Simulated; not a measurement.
# Cd2TeO: the cost of one run

Computed with an electronic-structure code (plane waves, PAW, unless a step's input says otherwise).

2 further runs of the same task are left out: 2 that didn't finish. Runs told in other sessions of the task aren't counted.

**1. The system as given**

It takes space group R3m (No. 160, trigonal). The conventional cell has a = 4.014 Å, b = 4.014 Å, c = 20.960 Å, α = 90.00°, β = 90.00°, γ = 120.00°. Around O (site symmetry 3m) lie 4 Cd at 2.15 to 2.37 Å. Te (site symmetry 3m) has 4 Cd at 2.76 to 2.86 Å in its first shell of neighbours. Cd (site symmetry 3m) is surrounded by 3 O at 2.37 Å and 1 Te at 2.86 Å. Cd (site symmetry 3m) has 1 O at 2.15 Å and 3 Te at 2.76 Å in its first shell of neighbours.

Coordinates:

```cif
data_structure
_symmetry_space_group_name_H-M 'P 1'
_symmetry_Int_Tables_number 1
_cell_length_a 7.3609
_cell_length_b 7.3609
_cell_length_c 7.3609
_cell_angle_alpha 31.642
_cell_angle_beta 31.642
_cell_angle_gamma 31.642
_cell_volume 97.47
loop_
_atom_site_label
_atom_site_type_symbol
_atom_site_fract_x
_atom_site_fract_y
_atom_site_fract_z
_atom_site_occupancy
O1 O 0.99888 0.99888 0.99888 1
Te1 Te 0.50654 0.50654 0.50654 1
Cd1 Cd 0.64298 0.64298 0.64298 1
Cd2 Cd 0.10160 0.10160 0.10160 1
```

The cell was relaxed beforehand with r2SCAN; those runs aren't shown. No run includes spin-orbit coupling, which matters for Te.

**2. PBE, anion s p, 6×6×6**

Input file input.yaml:

```yaml
crystal:
  lattice:
    - [2.0067969961, 1.1586247858, 6.9865969991]
    - [-2.0067969961, 1.1586247858, 6.9865969991]
    - [0.0, -2.3172495719, 6.9865969991]
  atoms:
    - { symbol: O, position: [-0.0011213644, -0.0011213644, -0.0011213644] }
    - { symbol: Te, position: [0.5065428938, 0.5065428938, 0.5065428938] }
    - { symbol: Cd, position: [0.642983046, 0.642983046, 0.642983046] }
    - { symbol: Cd, position: [0.1015954245, 0.1015954245, 0.1015954245] }
kpoints:
  mp_grid: { grid: [6, 6, 6] }
  band_path:
    path:
      - [[0.0, 0.0, 0.0], [-0.5, -0.5, -0.5], [-0.5, -0.1850009097349, -0.8149990902651]]
      - [[-0.1850009097349, 0.1850009097349, -0.5], [-1.029578491765e-16, -6.761835271584e-17, -0.5], [0.0, 0.0, 0.0], [-7.434624652264e-17, 0.3425004548674, -0.3425004548674]]
      - [[-0.3425004548674, -2.473782217153e-17, -0.6574995451326], [-0.5, -1.121037125136e-17, -0.5], [0.0, 0.0, 0.0]]
    npoints: 10
hamiltonian:
  xc: pbe
scf:
  occupations: { method: fermi_dirac, width: 0.02 }
  n_extra_bands: 6
output:
  forces: false
  stress: false
  eigenvalues: true
  wannier:
    kmesh: [6, 6, 6]
    projections:
      - { species: O, l: s, shell: 2 }
      - { species: O, l: p, shell: 2 }
      - { species: Te, l: s, shell: 5 }
      - { species: Te, l: p, shell: 5 }
    minimise: true
    write_hr: true
    conv_tol: 1.0e-08
    max_iter: 3000
  write_density: true
  write_potential: true
  elf: true
  volumetric_format: npy
```

On the command line:

```bash
$ dft run input.yaml --threads 4 --pin off --max-ram 3686MiB --backend cpu --events-out ev --progress --plain --runs-dir out
```

What time and memory should one allow on 4 threads of Arm Neoverse V2, shared host?

About 11 s, with a peak of 0.66 GiB.
